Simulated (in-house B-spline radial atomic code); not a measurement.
**Cl⁹⁺: density, ELF and screening along the radius**

Aim: the shell structure of Cl⁹⁺ in the radial density, the electron localisation function and the screened nuclear charge, under several settings.

Method: several methods, spin-polarised, as named in each step; spherical all-electron atom at the radial basis limit. Code: in-house B-spline radial atomic code version 1.

### Step 1. Starting point

- element: chlorine (Z = 17)
- charge: +9
- electrons: 8
- configuration: [He] 2s2 2p4
- nucleus: point (non-relativistic runs) or finite (X2C runs)

The outer shells:

[He] 2s2 2p4
```
[He] core
2s [↑↓]
2p [↑↓][↑ ][↑ ]
```

Where spins are not typed, each open shell is filled with up spins first.

### Step 2. LDA (VWN5), X2C

Settings, as recorded:

```ini
Z = 17
electrons = 8.0
configuration = [He] 2s2 2p4
hamiltonian = x2c
method = lda,vwn
spin_polarised = True
nucleus = fermi
rms_radius = 3.3654
mass_number = 35
atomic_mass = 34.968852694
speed_of_light = 137.035999084
```

On the command line:

```
> python run_scf.py task.json out
```

The settings of every run stand in task.json; they run in order.

From the run's result record (rounded, not every field):

```text
{
  "status": "converged",
  "scf [iteration, energy, orbital gradient]": [
    [1, -412.284429339, 0.92],
    [2, -417.215330691, 0.222],
    [3, -417.420304747, 0.0884],
    [4, -417.453507493, 0.035],
    [5, -417.459364301, 0.00722],
    [6, -417.459656334, 1.42e-05],
    [7, -417.459656334, 1.06e-06],
    [8, -417.459656334, 1.54e-08]
  ],
  "energy [hartree]": {"total": -417.459656334, "kinetic": 419.696778983, "nuclear": -918.982071364, "coulomb": 101.707309775, "xc": -19.8816737278},
  "orbitals [hartree, bohr; first row names the columns]": [
    ["name", "occ", "eps", "<r>", "<r^2>", "<1/r>", "r_max"],
    ["1s up", 1.0, -111.26549, 0.09089, 0.011121, 16.745, 0.059391],
    ["1s down", 1.0, -111.05175, 0.090749, 0.011085, 16.766, 0.059342],
    ["2s up", 1.0, -18.058013, 0.41908, 0.20688, 3.5327, 0.35025],
    ["2s down", 1.0, -17.720583, 0.42212, 0.21001, 3.501, 0.35185],
    ["2p up", 3.0, -16.124132, 0.3725, 0.16998, 3.4414, 0.28562],
    ["2p down", 1.0, -15.731734, 0.37639, 0.17383, 3.4132, 0.28762]
  ],
  "sum_r [bohr^k]": {"-1": 54.28219, "1": 2.516711, "2": 1.122879},
  "radius_at_0.001 [bohr]": 1.285,
  "radius_enclosing_fraction [bohr]": {"0.5": 0.2974, "0.9": 0.5855, "0.99": 0.8833},
  "slater [hartree]": {
    "F0(2s up,2s up)": 2.1577,
    "F0(2s up,2s down)": 2.1501,
    "F0(2s up,2p up)": 2.273,
    "G1(2s up,2p up)": 1.3226,
    "F0(2s up,2p down)": 2.2633,
    "F0(2s down,2s down)": 2.1424,
    "F0(2s down,2p up)": 2.2639,
    "F0(2s down,2p down)": 2.2544,
    "G1(2s down,2p down)": 1.3149,
    "F0(2p up,2p up)": 2.4502,
    "F2(2p up,2p up)": 1.1547,
    "F0(2p up,2p down)": 2.4379,
    "F2(2p up,2p down)": 1.1476,
    "F0(2p down,2p down)": 2.4258,
    "F2(2p down,2p down)": 1.1406
  }
}
```

It took 0.05 s on 1 thread, shared host.

radius_at_0.001 is where the density falls to 0.001 electrons per bohr³.

The record's radial tables, every 2nd point:

```
r (bohr)  4πr²n (1/bohr)       ELF  screened charge r·V (e)  reduced gradient s  4πr²(n↑−n↓)
 0.00727           1.809    0.9999                    16.61              0.4797   -0.0003568
 0.00986           2.999    0.9999                    16.47              0.4665   -0.0003409
  0.0134           4.843    0.9998                    16.29              0.4659    0.0002576
  0.0181           7.442    0.9998                    16.05              0.4774     0.002862
  0.0245           10.86    0.9995                    15.74              0.5029      0.01176
  0.0332           14.74    0.9989                    15.35              0.5461      0.03872
  0.0450           18.09    0.9967                    14.88              0.6135       0.1131
  0.0609           19.46    0.9854                    14.32              0.7135       0.2988
  0.0826           17.83    0.9049                    13.69              0.8476       0.7197
   0.112           14.06    0.5120                    12.99              0.9381        1.540
   0.152           11.36    0.2066                    12.22              0.7171        2.846
   0.205           12.27    0.3549                    11.37              0.3656        4.312
   0.278           14.86    0.7384                    10.49              0.3846        5.137
   0.377           13.95    0.8691                    9.729              0.6195        4.407
   0.510           8.412    0.8570                    9.250               1.053        2.476
   0.692           2.793    0.6768                    9.051               2.043       0.7856
   0.937          0.4322    0.1936                    9.005               4.914       0.1185
    1.27         0.02391  0.006442                    9.000               16.32     0.006481
```

### Step 3. PBE, X2C

The settings differ from step 2 so:

```diff
@@ -4,3 +4,3 @@
 hamiltonian = x2c
-method = lda,vwn
+method = pbe,pbe
 spin_polarised = True
```

Result record:

```text
{
  "status": "converged",
  "iterations": 8,
  "energy [hartree]": {"total": -418.79047346, "kinetic": 421.340467147, "nuclear": -920.718123978, "coulomb": 101.833276388, "xc": -21.2460930172},
  "orbitals [hartree, bohr; first row names the columns]": [
    ["name", "occ", "eps", "<r>"],
    ["1s up", 1.0, -111.6187, 0.090648],
    ["1s down", 1.0, -111.43383, 0.090504],
    ["2s up", 1.0, -18.112234, 0.41805],
    ["2s down", 1.0, -17.762056, 0.42119],
    ["2p up", 3.0, -16.138031, 0.37241],
    ["2p down", 1.0, -15.735238, 0.37634]
  ],
  "sum_r [bohr^k]": {"-1": 54.38595, "1": 2.513966, "2": 1.120519}
}
```

Wall time 0.05 s (1 thread, shared host).

Fields along the radius, from the same record (one point in 4):

```
r (bohr)  4πr²n (1/bohr)     ELF  screened charge r·V (e)  reduced gradient s  4πr²(n↑−n↓)
 0.00727           1.822  0.9999                    16.61              0.4799   -0.0002198
  0.0133           4.820  0.9998                    16.29              0.4659    0.0005858
  0.0245           10.92  0.9995                    15.74              0.5032      0.01254
  0.0449           18.14  0.9968                    14.88              0.6137       0.1133
  0.0824           17.86  0.9061                    13.69              0.8489       0.7141
   0.151           11.34  0.2059                    12.23              0.7262        2.806
   0.278           14.90  0.7406                    10.49              0.3830        5.146
   0.510           8.393  0.8564                    9.249               1.059        2.475
   0.935          0.4381  0.1945                    9.005               4.870       0.1203
```

### Step 4. Hartree-Fock, X2C

The settings differ from step 3 so:

```diff
@@ -4,3 +4,3 @@
 hamiltonian = x2c
-method = pbe,pbe
+method = hf
 spin_polarised = True
```

Result record:

```text
{
  "status": "converged",
  "iterations": 8,
  "energy [hartree]": {"total": -418.713406287, "kinetic": 421.506323223, "nuclear": -920.933388653, "coulomb": 100.689427696, "exact_exchange": -19.9757685522},
  "orbitals [hartree, bohr; first row names the columns]": [
    ["name", "occ", "eps", "<r>"],
    ["1s up", 1.0, -115.84345, 0.09055],
    ["1s down", 1.0, -115.48415, 0.090206],
    ["2s up", 1.0, -19.543372, 0.41539],
    ["2s down", 1.0, -18.641114, 0.42166],
    ["2p up", 3.0, -17.241416, 0.37219],
    ["2p down", 1.0, -16.763413, 0.37589]
  ],
  "sum_r [bohr^k]": {"-1": 54.39816, "1": 2.510269, "2": 1.115372}
}
```

Wall time 0.07 s (1 thread, shared host).

The record's radial tables, every 4th point:

```
r (bohr)  4πr²n (1/bohr)     ELF  screened charge r·V (e)  reduced gradient s  4πr²(n↑−n↓)
 0.00727           1.818  0.9999                    16.61              0.4786    0.0003651
  0.0133           4.815  0.9999                    16.29              0.4646     0.002093
  0.0245           10.92  0.9996                    15.74              0.5019      0.01559
  0.0450           18.18  0.9969                    14.87              0.6133       0.1165
  0.0825           17.86  0.9071                    13.69              0.8508       0.7070
   0.151           11.30  0.2022                    12.23              0.7273        2.792
   0.278           14.93  0.7429                    10.48              0.3811        5.182
   0.510           8.415  0.8564                    9.245               1.060        2.478
   0.936          0.4191  0.1836                    9.005               5.019       0.1096
```

### Step 5. PBEsol, X2C

The settings differ from step 4 so:

```diff
@@ -4,3 +4,3 @@
 hamiltonian = x2c
-method = hf
+method = pbesol
 spin_polarised = True
```

Result record:

```text
{
  "status": "converged",
  "iterations": 8,
  "energy [hartree]": {"total": -418.157192447, "kinetic": 420.641545253, "nuclear": -919.975647224, "coulomb": 101.775227967, "xc": -20.5983184431},
  "orbitals [hartree, bohr; first row names the columns]": [
    ["name", "occ", "eps", "<r>"],
    ["1s up", 1.0, -111.44551, 0.090744],
    ["1s down", 1.0, -111.25115, 0.090591],
    ["2s up", 1.0, -18.085845, 0.41836],
    ["2s down", 1.0, -17.737598, 0.42144],
    ["2p up", 3.0, -16.123275, 0.37248],
    ["2p down", 1.0, -15.717215, 0.37647]
  ],
  "sum_r [bohr^k]": {"-1": 54.34162, "1": 2.51504, "2": 1.121243}
}
```

It took 0.05 s on 1 thread, shared host.

Fields along the radius, from the same record (one point in 4):

```
r (bohr)  4πr²n (1/bohr)     ELF  screened charge r·V (e)  reduced gradient s  4πr²(n↑−n↓)
 0.00727           1.817  0.9999                    16.61              0.4798   -0.0003627
  0.0133           4.807  0.9998                    16.29              0.4658    0.0002070
  0.0245           10.90  0.9995                    15.74              0.5030      0.01167
  0.0449           18.11  0.9968                    14.88              0.6134       0.1118
  0.0825           17.84  0.9057                    13.69              0.8487       0.7154
   0.151           11.35  0.2064                    12.23              0.7266        2.808
   0.278           14.88  0.7397                    10.49              0.3832        5.142
   0.510           8.408  0.8567                    9.249               1.056        2.478
   0.935          0.4373  0.1944                    9.005               4.876       0.1199
```

### Step 6. BLYP, X2C

The settings differ from step 5 so:

```diff
@@ -4,3 +4,3 @@
 hamiltonian = x2c
-method = pbesol
+method = b88,lyp
 spin_polarised = True
```

Result record:

```text
{
  "status": "converged",
  "iterations": 8,
  "energy [hartree]": {"total": -418.980734845, "kinetic": 421.512566185, "nuclear": -920.91226695, "coulomb": 101.858873239, "xc": -21.4399073192},
  "orbitals [hartree, bohr; first row names the columns]": [
    ["name", "occ", "eps", "<r>"],
    ["1s up", 1.0, -111.67789, 0.090645],
    ["1s down", 1.0, -111.49141, 0.090501],
    ["2s up", 1.0, -18.110877, 0.41821],
    ["2s down", 1.0, -17.757826, 0.42122],
    ["2p up", 3.0, -16.14569, 0.37233],
    ["2p down", 1.0, -15.740832, 0.37612]
  ],
  "sum_r [bohr^k]": {"-1": 54.39746, "1": 2.513706, "2": 1.12071}
}
```

Run time: 0.05 s. Hardware: 1 thread, shared host.

The record's radial tables, every 4th point:

```
r (bohr)  4πr²n (1/bohr)     ELF  screened charge r·V (e)  reduced gradient s  4πr²(n↑−n↓)
 0.00727           1.822  0.9999                    16.61              0.4800   -0.0002862
  0.0133           4.822  0.9998                    16.29              0.4660    0.0004148
  0.0245           10.93  0.9995                    15.74              0.5033      0.01219
  0.0449           18.14  0.9968                    14.88              0.6138       0.1130
  0.0825           17.85  0.9050                    13.69              0.8492       0.7179
   0.151           11.36  0.2063                    12.23              0.7250        2.812
   0.278           14.90  0.7405                    10.49              0.3842        5.144
   0.510           8.387  0.8564                    9.249               1.058        2.472
   0.935          0.4381  0.1948                    9.005               4.856       0.1209
```

### Step 7. Results

| run | total energy (hartree) | highest level (eV) | radius holding 50 / 90 / 99 % (bohr) | radius at n = 0.001 (bohr) | ELF minima on the full grid (bohr) |
| --- | --- | --- | --- | --- | --- |
| LDA (VWN5), X2C | -417.4597 | -428.08 | 0.297 / 0.586 / 0.883 | 1.28 | 0.15 |
| PBE, X2C | -418.7905 | -428.18 | 0.297 / 0.585 / 0.883 | 1.29 | 0.15 |
| Hartree-Fock, X2C | -418.7134 | -456.16 | 0.297 / 0.583 / 0.878 | 1.28 | 0.15 |
| PBEsol, X2C | -418.1572 | -427.69 | 0.297 / 0.585 / 0.883 | 1.29 | 0.15 |
| BLYP, X2C | -418.9807 | -428.33 | 0.297 / 0.585 / 0.884 | 1.29 | 0.15 |

In the first run ELF has 1 minimum on the grid, which marks the borders between shells. On the record's full grid the screened charge (r times the electrostatic potential) falls from 16.9 near the nucleus to 9.00 at 1.5 bohr; far out it tends to the net charge, 9. The grid is coarse (about 16 % a step), so the places of minima are rough. For X2C runs ELF uses the non-relativistic kinetic energy density, and the fields carry no picture-change correction.
